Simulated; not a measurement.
**Re3Cl: one candidate structure**

Aim: relax Re3Cl from this start, Li3N type (P6/mmm, No. 191), and see where it ends.

Computed with an electronic-structure code (DFT PBE, scalar-relativistic, plane waves, PAW, unless a step's input says otherwise).

1 further run of the same task is left out (it didn't finish).

### 1 Starting point

It takes space group P6/mmm (No. 191, hexagonal). The conventional cell has a = 4.291 Å, b = 4.291 Å, c = 4.528 Å, α = 90.00°, β = 90.00°, γ = 120.00°. Re (site symmetry 6/mmm) has 2 Cl at 2.26 Å as nearest neighbours. Re (site symmetry -6m2) has 3 Re at 2.48 Å and 3 Cl at 2.48 Å as nearest neighbours. Cl (site symmetry 6/mmm) is surrounded by 8 Re at 2.26 to 2.48 Å.

As a file:

```cif
data_structure
_symmetry_space_group_name_H-M 'P6/mmm'
_symmetry_Int_Tables_number 191
_cell_length_a 4.2905
_cell_length_b 4.2905
_cell_length_c 4.5282
_cell_angle_alpha 90.000
_cell_angle_beta 90.000
_cell_angle_gamma 120.000
_cell_volume 72.19
loop_
_atom_site_label
_atom_site_type_symbol
_atom_site_symmetry_multiplicity
_atom_site_Wyckoff_symbol
_atom_site_fract_x
_atom_site_fract_y
_atom_site_fract_z
_atom_site_occupancy
Re1 Re 1 b 0.00000 0.00000 0.50000 1
Re2 Re 2 c 0.33333 0.66667 0.00000 1
Cl1 Cl 1 a 0.00000 0.00000 0.00000 1
```

This is candidate A: Li3N type (P6/mmm, No. 191).

### 2 A first look at the start (candidate A)

File input.yaml:

```yaml
crystal:
  lattice:
    - [4.2905023062, 0.0, 0.0]
    - [-2.1452511531, 3.7156839923, 0.0]
    - [0.0, 0.0, 4.5281799542]
  atoms:
    - { symbol: Re, position: [0.0, 0.0, 0.5], spin: 1.0 }
    - { symbol: Re, position: [0.3333333333, 0.6666666667, 0.0], spin: 1.0 }
    - { symbol: Re, position: [0.6666666667, 0.3333333333, 0.0], spin: 1.0 }
    - { symbol: Cl, position: [0.0, 0.0, 0.0] }
basis:
  ecutwfc: 420
kpoints:
  mp_grid: { grid: [6, 6, 4] }
hamiltonian:
  xc: pbe
scf:
  occupations: { method: gaussian, width: 0.1 }
  lower_state_search: "off"
output:
  forces: true
  stress: true
  eigenvalues: true
  populations: true
magnetization:
  spin_polarized: true
```

Launch:

```console
dft run input.yaml --threads 1 --pin off --max-ram 2560MiB --backend cpu --events-out ev --progress --plain --runs-dir out
```

Output:

```text
[... 47 lines left out ...]
SCF 1 converged in 16 iterations: F = -33674.116928 eV  dr2 = 2.76e-9
SCF converged after 16 iterations
Magnetization: 0.9193 μB (26.4597 up, 25.5403 down)
Absolute magnetization: 1.4956 μB (∫|ρ↑−ρ↓|, with the PAW one-centre terms)
Spin contamination: 0.1323 ħ² per cell (⟨S²⟩ above its minimum at these occupations)
Per-site moments (μB) at R_I (Å): [(0.7605529216144441, 0.93393711555375), (-0.07839575424940072, 1.0218130978639262), (-0.07839575424940079, 1.0218130978639262), (0.024920956521042748, 0.93393711555375)]
Free energy (F): -33674.116928 eV
Harris-Foulkes:  -33674.116928 eV  (|F-HF|=4.07e-10)
Internal energy: -33674.100999 eV  (E = F + TS)
E sigma→0 (E₀):  -33674.108963 eV
Entropy (-TS):   -0.015929 eV (-3.982 meV/atom)
Fermi energy:    16.846298 eV
--- Per-component energies (eV) ---
  E_band       = -515.992491
  E_kinetic    = 1786.831811
  E_local      = -3892.927420  (includes V_loc(G=0)·N_el)
  E_nonlocal   = 186.144494
  E_hartree    = 1430.624982
  E_xc         = -1313.229046
  E_vxc        = -1027.446430  (∫ρ·V_xc dr)
  E_paw        = -26639.524229  (= ΣΔE_a)
  E_vpaw       = -429.843035  (= ΣTr[D̂ρ^β])
  E_aug_tail   = -0.000141  (compensation charges beyond the density's cutoff)
  E_ewald      = -5232.021450
  E_smearing   = -0.015929  (= −TS)
  E_closure    = 0.000000  (closes the sum)
  Σ components = -33674.116928   (vs F -33674.116928, Δ=0.00e0)
--- Forces (eV/Å), atoms counted from 1 ---
  atom   1  Re     0.00000000     0.00000000     0.00000000
  atom   2  Re     0.00000000    -0.00000000     0.00000000
  atom   3  Re     0.00000000     0.00000000     0.00000000
  atom   4  Cl    -0.00000000    -0.00000000     0.00000000
  max |Σ_I F_I| component: 3.70e-17 eV/Å
--- Stress (GPa, compression-positive) ---
       12.451092       0.000000       0.000000
        0.000000      12.451092       0.000000
        0.000000       0.000000     -11.166564
  P = ⅓ Tr σ = 4.5785 GPa (45.785 kbar)
--- Band table (eV; the first three rows and the last of 42) ---
  k-point 0 ↑: bands = ["-63.5827", "-63.5713", "-63.3643", "-26.0554", "-26.0554", "-25.9577", "-25.4345", "-25.4140", "-25.4140", "-25.1591", "-24.9680", "-24.9680", "-3.9416", "7.1386", "7.1386", "8.8371", "11.1034", "12.9914", "13.6620", "13.6620", "14.0067", "14.0067", "14.5531", "14.5531", "15.6624", "15.6624", "16.7962", "17.0781", "18.5635", "18.5635", "20.2149", "20.2149", "20.5622"]
  k-point 1 ↑: bands = ["-63.5814", "-63.5725", "-63.3643", "-26.0554", "-26.0554", "-25.9587", "-25.4408", "-25.4121", "-25.4121", "-25.1596", "-24.9699", "-24.9699", "-3.6978", "6.9859", "6.9859", "7.3291", "11.6834", "13.4648", "13.4648", "13.4810", "14.4547", "14.4547", "14.7857", "14.7857", "16.2551", "16.2551", "16.3005", "17.3885", "17.9086", "17.9086", "20.1130", "20.2575", "20.2575"]
  k-point 2 ↑: bands = ["-63.5796", "-63.5743", "-63.3642", "-26.0553", "-26.0553", "-25.9597", "-25.4470", "-25.4101", "-25.4101", "-25.1599", "-24.9717", "-24.9717", "-3.4284", "6.2071", "6.8469", "6.8469", "12.9609", "13.1605", "13.1605", "13.1919", "14.8360", "14.8396", "14.8396", "16.2059", "16.2059", "16.2795", "16.2795", "16.8434", "16.8434", "17.7561", "20.3025", "20.3025", "21.6022"]
  k-point 20 ↓: bands = ["-63.5164", "-63.5164", "-63.0810", "-26.2605", "-25.5574", "-25.5574", "-25.4124", "-25.4124", "-25.3766", "-24.8353", "-24.7256", "-24.7256", "-3.0110", "6.1284", "7.1618", "7.1618", "12.5448", "12.5448", "12.6396", "13.3384", "13.7146", "13.7146", "15.2885", "15.2885", "16.2626", "16.2626", "18.2058", "18.2458", "18.2458", "18.5694", "20.5535", "20.6668", "20.6668"]
--- Löwdin populations: 4 sites ---
  site symbol       q [e]    m [muB]
     0     Re     14.8961     1.1989
     1     Re     14.8842    -0.1458
     2     Re     14.8842    -0.1458
     3     Cl      6.6489     0.0328
  spilling = 0.013204 (of n_electrons = 52.000000)
```

Wall time 12 s (1 thread of Intel Xeon Platinum 8259CL at 2.50GHz (Skylake/Cascade Lake), shared host); peak memory 0.44 GiB.

Per atom:

| atom | moment in the atom's sphere (μB) | Löwdin electrons |
| --- | --- | --- |
| Re1 | 0.76 | 14.90 |
| Re2 | -0.08 | 14.88 |
| Re3 | -0.08 | 14.88 |
| Cl4 | 0.02 | 6.65 |

The Löwdin counts miss 0.69 of the 52 electrons, which the atomic orbitals do not span, so they are no charges.

Read-out: pressure 4.6 GPa, largest force 0.00 eV/Å, gap on this mesh none (metal). With stress or forces this large, a rough relaxation on a coarse mesh goes ahead of the careful one.

### 3 Coarse relaxation (candidate A)

File input.yaml:

```yaml
crystal:
  lattice:
    - [4.2905023062, 0.0, 0.0]
    - [-2.1452511531, 3.7156839923, 0.0]
    - [0.0, 0.0, 4.5281799542]
  atoms:
    - { symbol: Re, position: [0.0, 0.0, 0.5], spin: 0.84 }
    - { symbol: Re, position: [0.3333333333, 0.6666666667, 0.0] }
    - { symbol: Re, position: [0.6666666667, 0.3333333333, 0.0] }
    - { symbol: Cl, position: [0.0, 0.0, 0.0] }
basis:
  ecutwfc: 420
kpoints:
  mp_grid: { grid: [6, 6, 4] }
hamiltonian:
  xc: pbe
scf:
  occupations: { method: gaussian, width: 0.1 }
  lower_state_search: "off"
output:
  forces: true
  stress: true
  eigenvalues: true
  populations: true
magnetization:
  spin_polarized: true
relax:
  adjacent_minimum: "off"
  f_tol: 0.04
  max_steps: 70
  cell: { stress_tol: 0.4 }
```

Launch:

```console
dft run input.yaml --threads 1 --pin off --max-ram 2560MiB --backend cpu --events-out ev --progress --plain --runs-dir out
```

Output:

```text
Warning: RAYON_NUM_THREADS=1 ignored (pool sized by the plan → 1); use --threads N
Engine: dft, x86_64-unknown-linux-gnu
Pseudopotentials: kind: paw
Pseudopotential: Re, paw, valence charge 15, recommended cutoff 420 eV (normal), Re.paw
Pseudopotential: Cl, paw, valence charge 7, recommended cutoff 420 eV (normal), Cl.paw
Functional definition: PBE
  parameter kappa = 0.804
  parameter beta = 0.06672455060314922
  exchange = pbe_x(kappa = kappa, mu = beta*pi^2/3)
  correlation = pbe_c(beta = beta)
Crystal: 4 atoms, lattice volume = 72.189 Å³
Basis set: ecut = 420 eV, 1413 PW (Γ), exchange–correlation on 60×60×64 points (8 copies of the dense FFT grid, shifted against one another)
Bands: 32, of which v1, the nominal top of the filled ones, is band 26 counted from 1 (25 counted from 0)
Symmetry: 24 space group operations
Space group: P6/mmm (ITA 191), of the structure as read, at distance tolerance 4.2e-5 Å
Magnetic group: BNS 191.233 (UNI 1463), of the structure as read, at distance tolerance 4.2e-5 Å
k-points: 21 of 144
Non-local potential: Re, projectors of the file, l = 0: 3, l = 1: 2, l = 2: 2, l = 3: 1
Non-local potential: Cl, projectors of the file, l = 0: 2, l = 1: 2, l = 2: 2
PAW form: soft (Blöchl's): semilocal exchange-correlation on the pseudo side does not see the compensation charge
PAW one-centre angular grid: Re, 590 points (default); XC on 64 Gauss nodes
PAW one-centre angular grid: Cl, 110 points (default); XC on 64 Gauss nodes
Initial density: superposition of atomic densities (chi_scale 0.1, normalization cell, long waves kept (reshape's long-wave potential 0.00 eV rms))
Starting moments: Σ|m| = 0.84 μB on 1 of 4 sites
Initial wavefunctions: pseudopotential atomic-orbital guess
Functional: x = pbe(κ = 0.804, μ = 0.2195149727645171), c = pbe(β = 0.06672455060314922)
SCF iter   1: F=—  HF=-33676.563806 eV  |F-HF|=—  |Δ(HF+E_count)|=         —  Δρ=4.43e-2 (↑4.41e-2 ↓4.43e-2)  dr2=1.03e1  dr2_m=8.55e-2  M=0.674 μB ∫|m|=0.752 μB  β_m=0.30  ethr=3.10e-3  ⟨swp⟩=5.9  Hψ=5012  notcnv=0
preconditioner: auto → Kerker (q_TF=auto, 2.583 Å⁻¹)  [metal: Δε(μ)=0.017 eV  Ē_g=6.147 eV  σ=0.100 eV  W_gap=0.10  n_scr=20 (ndim 8)  ℏωp=23.1 eV  f_vac=0.000  D(μ)=4.44/eV (n_scr^D=52)]
spin=Collinear: Kerker preconditioning applied to the charge; magnetization (m = ρ↑ − ρ↓) channel mixes plain (no charge-response kernel on spin).
SCF iter   2: F=—  HF=-33675.054429 eV  |F-HF|=—  |Δ(HF+E_count)|=    1.51e0  Δρ=2.88e-2 (↑2.72e-2 ↓2.88e-2)  dr2=3.48e0  dr2_m=4.39e-2  M=0.637 μB ∫|m|=0.770 μB  β_m=0.30  ethr=3.10e-3  ⟨swp⟩=2.0  Hψ=2373  notcnv=0  defer=23
SCF iter   3: F=—  HF=-33674.214195 eV  |F-HF|=—  |Δ(HF+E_count)|=   8.40e-1  Δρ=1.29e-2 (↑1.29e-2 ↓1.17e-2)  dr2=4.91e-1  dr2_m=2.24e-2  M=0.640 μB ∫|m|=0.808 μB  β_m=0.30  ethr=3.10e-3  ⟨swp⟩=2.0  Hψ=2376  notcnv=0  defer=28
SCF iter   4: F=—  HF=-33674.126181 eV  |F-HF|=—  |Δ(HF+E_count)|=   8.80e-2  Δρ=8.65e-3 (↑8.65e-3 ↓7.12e-3)  dr2=1.09e-1  dr2_m=1.08e-2  M=0.671 μB ∫|m|=0.854 μB  β_m=1.00  ethr=9.44e-4  ⟨swp⟩=2.2  Hψ=2299  notcnv=0  defer=28
SCF iter   5: F=—  HF=-33674.109257 eV  |F-HF|=—  |Δ(HF+E_count)|=   1.69e-2  Δρ=2.88e-3 (↑2.14e-3 ↓2.88e-3)  dr2=1.00e-2  dr2_m=2.09e-3  M=0.719 μB ∫|m|=0.975 μB  β_m=1.00  ethr=2.09e-4  ⟨swp⟩=2.0  Hψ=1963  notcnv=0  defer=28
SCF iter   6: F=—  HF=-33674.111135 eV  |F-HF|=—  |Δ(HF+E_count)|=   1.88e-3  Δρ=1.84e-3 (↑1.84e-3 ↓1.59e-3)  dr2=3.28e-3  dr2_m=1.28e-3  M=0.752 μB ∫|m|=1.068 μB  β_m=1.00  ethr=1.93e-5  ⟨swp⟩=2.0  Hψ=1913  notcnv=0  defer=28
SCF iter   7: F=—  HF=-33674.112889 eV  |F-HF|=—  |Δ(HF+E_count)|=   1.75e-3  Δρ=1.37e-3 (↑1.37e-3 ↓9.14e-4)  dr2=1.04e-3  dr2_m=7.90e-4  M=0.780 μB ∫|m|=1.143 μB  β_m=1.00  ethr=6.32e-6  ⟨swp⟩=2.1  Hψ=2142  notcnv=0  defer=28
SCF iter   8: F=—  HF=-33674.113963 eV  |F-HF|=—  |Δ(HF+E_count)|=   1.07e-3  Δρ=1.06e-3 (↑8.16e-4 ↓1.06e-3)  dr2=1.87e-4  dr2_m=5.49e-4  M=0.805 μB ∫|m|=1.205 μB  β_m=1.00  ethr=1.99e-6  ⟨swp⟩=2.0  Hψ=1726  notcnv=0  defer=28
SCF iter   9: F=—  HF=-33674.114815 eV  |F-HF|=—  |Δ(HF+E_count)|=   8.52e-4  Δρ=8.07e-4 (↑8.07e-4 ↓6.63e-4)  dr2=8.50e-5  dr2_m=3.45e-4  M=0.823 μB ∫|m|=1.255 μB  β_m=1.00  ethr=3.61e-7  ⟨swp⟩=2.0  Hψ=2287  notcnv=0  defer=28
SCF iter  10: F=—  HF=-33674.115403 eV  |F-HF|=—  |Δ(HF+E_count)|=   5.88e-4  Δρ=6.39e-4 (↑5.67e-4 ↓6.39e-4)  dr2=2.02e-5  dr2_m=2.37e-4  M=0.839 μB ∫|m|=1.296 μB  β_m=0.30  ethr=1.64e-7  ⟨swp⟩=2.1  Hψ=2243  notcnv=0  defer=28
Mixer restart at iter 10: flushing history
spin-set hold released at iteration 10 (site moments contracting): the magnetisation degrees of freedom join the quasi-Newton model from the next iteration; the mixer history was flushed
SCF iter  11: F=—  HF=-33674.115660 eV  |F-HF|=—  |Δ(HF+E_count)|=   2.57e-4  Δρ=6.10e-4 (↑5.82e-4 ↓6.10e-4)  dr2=9.82e-6  dr2_m=2.33e-4  M=0.844 μB ∫|m|=1.308 μB  β_m=0.41  ethr=3.88e-8  ⟨swp⟩=2.0  Hψ=1919  notcnv=0  defer=27
SCF iter  12: F=—  HF=-33674.116252 eV  |F-HF|=—  |Δ(HF+E_count)|=   5.91e-4  Δρ=6.05e-4 (↑4.09e-4 ↓6.05e-4)  dr2=8.72e-5  dr2_m=1.68e-4  M=0.862 μB ∫|m|=1.354 μB  β_m=0.82  ethr=1.89e-8  ⟨swp⟩=3.0  Hψ=2820  notcnv=0  defer=27
SCF iter  13: F=—  HF=-33674.116655 eV  |F-HF|=—  |Δ(HF+E_count)|=   4.03e-4  Δρ=4.26e-4 (↑4.26e-4 ↓2.24e-4)  dr2=9.33e-5  dr2_m=6.77e-5  M=0.883 μB ∫|m|=1.407 μB  β_m=0.69  ethr=1.89e-8  ⟨swp⟩=3.0  Hψ=2886  notcnv=0  defer=27
SCF iter  14: F=—  HF=-33674.116892 eV  |F-HF|=—  |Δ(HF+E_count)|=   2.37e-4  Δρ=1.16e-4 (↑1.12e-4 ↓1.16e-4)  dr2=9.29e-7  dr2_m=8.50e-6  M=0.906 μB ∫|m|=1.464 μB  β_m=0.96  ethr=1.89e-8  ⟨swp⟩=3.0  Hψ=2918  notcnv=0  defer=27
SCF iter  15: F=—  HF=-33674.116928 eV  |F-HF|=—  |Δ(HF+E_count)|=   3.55e-5  Δρ=1.69e-5 (↑1.53e-5 ↓1.69e-5)  dr2=3.86e-7  dr2_m=1.37e-7  M=0.918 μB ∫|m|=1.494 μB  β_m=0.98  ethr=1.79e-9  ⟨swp⟩=3.1  Hψ=3003  notcnv=0  defer=27
iter 16 did not close the SCF: its close was put off for a magnetic moment that had not settled (scf_convergence_deferred on its scf_iter line)
SCF iter  16: F=-33674.116928 eV  HF=-33674.116928 eV  |F-HF|=2.41e-9  |Δ(HF+E_count)|=   3.59e-7  Δρ=2.92e-6 (↑2.92e-6 ↓2.31e-6)  dr2=9.90e-9  dr2_m=2.55e-9  M=0.920 μB ∫|m|=1.496 μB  β_m=0.99  ethr=1.92e-10  ⟨swp⟩=6.4  Hψ=6216  notcnv=0
SCF iter  17: F=-33674.116928 eV  HF=-33674.116928 eV  |F-HF|=1.02e-10  |Δ(HF+E_count)|=   1.24e-8  Δρ=7.04e-7 (↑7.04e-7 ↓6.95e-7)  dr2=1.70e-9  dr2_m=1.04e-10  M=0.919 μB ∫|m|=1.496 μB  ethr=1.90e-11  ⟨swp⟩=1.6  Hψ=3925  notcnv=0
SCF 1 converged in 17 iterations: F = -33674.116928 eV  dr2 = 1.70e-9
relax step   1: F+E_penalty+E_count = -33674.11692795 eV  Δ(F+E_penalty+E_count) = +0.000e0 eV  max|allowed force component| = 3.701e-17 eV/Å  Δτ_max = 0.0000 Å  P = +4.579 GPa  Ω = 72.189 Å³  (17 SCF iters, dr2 threshold 1.00e-7 eV, accepted)
[... 23 lines left out ...]
relax step   2: F+E_penalty+E_count = -33674.32539955 eV  Δ(F+E_penalty+E_count) = -2.085e-1 eV  max|allowed force component| = 7.170e-17 eV/Å  Δτ_max = 0.0000 Å  P = -3.123 GPa  Ω = 74.069 Å³  energy of the carried Pulay correction = -9.649e-4 eV  (11 SCF iters, dr2 threshold 4.00e-7 eV, accepted)
[... 15 lines left out ...]
relax step   3: F+E_penalty+E_count = -33674.33987623 eV  Δ(F+E_penalty+E_count) = -1.448e-2 eV  max|allowed force component| = 5.551e-17 eV/Å  Δτ_max = 0.0000 Å  P = -0.512 GPa  Ω = 72.837 Å³  energy of the carried Pulay correction = -2.892e-4 eV  (8 SCF iters, dr2 threshold 4.00e-7 eV, accepted)
[... 16 lines left out ...]
relax step   4: F+E_penalty+E_count = -33674.34048432 eV  Δ(F+E_penalty+E_count) = -6.081e-4 eV  max|allowed force component| = 1.110e-16 eV/Å  Δτ_max = 0.0000 Å  P = +0.025 GPa  Ω = 72.628 Å³  energy of the carried Pulay correction = -1.757e-4 eV  (8 SCF iters, dr2 threshold 4.00e-7 eV, accepted)
[... 11 lines left out ...]
relax step   5: F+E_penalty+E_count = -33674.34071588 eV  Δ(F+E_penalty+E_count) = -2.316e-4 eV  max|allowed force component| = 1.295e-16 eV/Å  Δτ_max = 0.0000 Å  P = +0.022 GPa  Ω = 72.628 Å³  stress off target by 4.83e-2 GPa  SCF on the basis re-selected at this cell (its energy is not comparable with the rows above)  (5 SCF iters)
basis re-selected at this cell: Δ(F+E_penalty+E_count) = -2.316e-4 eV, ΔP = -0.002 GPa vs the last step (what re-selecting the basis moved, of the pressure what is left beyond the Pulay correction that the steps carried, after the strain that the cell walked since its last selection, with what the two solves' SCF thresholds leave and, on support functions, any second-order correction that the steps lacked; it is no measure of the basis error at this ecutwfc). The dense FFT grid was sized anew with the basis: this SCF ran on 30×30×30 points, the steps before it on 30×30×32, so part of this shift can come from that change (see relax.cell in the input reference). This SCF's stress stands 4.83e-2 GPa from its target on what of the cell is left free (relax.cell.stress_tol is 4.00e-1 GPa) and its largest allowed force component is 1.30e-16 eV/Å (relax.f_tol is 4.00e-2 eV/Å): within both
SCF converged after 5 iterations
Magnetization: 0.7666 μB (26.3833 up, 25.6167 down)
Absolute magnetization: 1.0806 μB (∫|ρ↑−ρ↓|, with the PAW one-centre terms)
Spin contamination: 0.0813 ħ² per cell (⟨S²⟩ above its minimum at these occupations)
Per-site moments (μB) at R_I (Å): [(0.5279311668593895, 0.899108002240527), (-0.02986513311712929, 1.044577110857577), (-0.029865133117129412, 1.044577110857577), (0.023001545596809635, 0.899108002240527)]
Free energy (F): -33674.340716 eV
Harris-Foulkes:  -33674.340716 eV  (|F-HF|=1.67e-10)
Internal energy: -33674.325415 eV  (E = F + TS)
E sigma→0 (E₀):  -33674.333066 eV
Entropy (-TS):   -0.015301 eV (-3.825 meV/atom)
Fermi energy:    16.720821 eV
--- Per-component energies (eV) ---
  E_band       = -522.969397
  E_kinetic    = 1783.039274
  E_local      = -3823.673122  (includes V_loc(G=0)·N_el)
  E_nonlocal   = 185.810641
  E_hartree    = 1393.606830
  E_xc         = -1312.063595
  E_vxc        = -1025.911753  (∫ρ·V_xc dr)
  E_paw        = -26639.213792  (= ΣΔE_a)
  E_vpaw       = -429.447767  (= ΣTr[D̂ρ^β])
  E_aug_tail   = -0.000131  (compensation charges beyond the density's cutoff)
  E_ewald      = -5261.831519
  E_smearing   = -0.015301  (= −TS)
  E_closure    = 0.000000  (closes the sum)
  Σ components = -33674.340716   (vs F -33674.340716, Δ=0.00e0)
--- Forces (eV/Å), atoms counted from 1 ---
  atom   1  Re    -0.00000000    -0.00000000     0.00000000
  atom   2  Re     0.00000000    -0.00000000     0.00000000
  atom   3  Re     0.00000000     0.00000000     0.00000000
  atom   4  Cl     0.00000000    -0.00000000     0.00000000
  max |Σ_I F_I| component: 3.70e-17 eV/Å
--- Stress (GPa, compression-positive) ---
        0.048299       0.000000       0.000000
        0.000000       0.048299       0.000000
        0.000000       0.000000      -0.029375
  P = ⅓ Tr σ = 0.0224 GPa (0.224 kbar)
--- Band table (eV; the first three rows and the last of 42) ---
  k-point 0 ↑: bands = ["-63.7426", "-63.6836", "-63.5772", "-26.1829", "-26.1081", "-26.1081", "-25.5708", "-25.4863", "-25.4863", "-25.3502", "-25.2059", "-25.2059", "-4.1514", "7.1822", "7.1822", "8.8846", "10.7907", "12.9639", "13.3818", "13.3818", "14.0767", "14.0767", "14.3626", "14.3626", "15.5533", "15.5533", "16.7106", "17.0250", "18.3525", "18.3525", "19.4850", "19.4850"]
[... 3 lines left out ...]
--- Relaxed structure (4 steps of the walk, 4 accepted, 1 SCFs on fresh bases) ---
  F+E_penalty+E_count = -33674.34071588 eV   max|allowed force component| = 1.295e-16 eV/Å   (the final SCF, on the basis selected at the relaxed cell)
  cell:  # Å, volume = 72.6278 Å³
    - [4.386086371948681, 2.646044633901472e-34, 0.0]
    - [-2.1930431859743407, 3.7984622213002806, 0.0]
    - [0.0, 0.0, 4.359311526014677]
  atoms:
    - { symbol: Re, position: [-1.1135529437179422e-34, -9.178662529739595e-35, 0.49999999999999994] }
    - { symbol: Re, position: [0.3333333333333333, 0.6666666666666667, 0.0] }
    - { symbol: Re, position: [0.6666666666666667, 0.3333333333333333, 0.0] }
    - { symbol: Cl, position: [1.5580189218964425e-35, 1.6197639758363987e-35, 0.0] }
--- Löwdin populations: 4 sites ---
  site symbol       q [e]    m [muB]
     0     Re     14.9277     0.8778
     1     Re     14.8779    -0.0651
     2     Re     14.8779    -0.0651
     3     Cl      6.6201     0.0273
  spilling = 0.013394 (of n_electrons = 52.000000)
```

Wall time 41 s (1 thread of Intel Xeon Platinum 8259CL at 2.50GHz (Skylake/Cascade Lake), shared host); peak memory 0.46 GiB.

Relaxation path:

| step | E - E(step 1) (eV/cell) | largest force component (eV/Å) | pressure (GPa) | volume (Å³) |
| --- | --- | --- | --- | --- |
| 1 | 0.0000 | 0.0000 | 4.58 | 72.19 |
| 2 | -0.2085 | 0.0000 | -3.12 | 74.07 |
| 3 | -0.2229 | 0.0000 | -0.51 | 72.84 |
| 4 | -0.2236 | 0.0000 | 0.02 | 72.63 |
| 5 | -0.2238 | 0.0000 | 0.02 | 72.63 |

Step 1 is the start. Step 5 repeats the geometry before it on a plane-wave basis chosen anew for that cell, so its energy need not be comparable with the rows above.

|  | before | after | change |
| --- | --- | --- | --- |
| a (Å) | 4.291 | 4.386 | +2.2 % |
| b (Å) | 4.291 | 4.386 | +2.2 % |
| c (Å) | 4.528 | 4.359 | -3.7 % |
| volume (Å³/atom) | 18.05 | 18.16 | +0.6 % |
| shortest distance (Å) | 2.264 | 2.180 | -3.7 % |
| space group (0.01 Å) | P6/mmm | P6/mmm | same |

Forces and stress were held to the start's 24 operations: a distortion of lower symmetry was not tested.

Site by site:

| atom | moment in the atom's sphere (μB) | Löwdin electrons |
| --- | --- | --- |
| Re1 | 0.53 | 14.93 |
| Re2 | -0.03 | 14.88 |
| Re3 | -0.03 | 14.88 |
| Cl4 | 0.02 | 6.62 |

The Löwdin counts miss 0.70 of the 52 electrons, which the atomic orbitals do not span, so they are no charges.

(Part 1 of 2 ends here.)
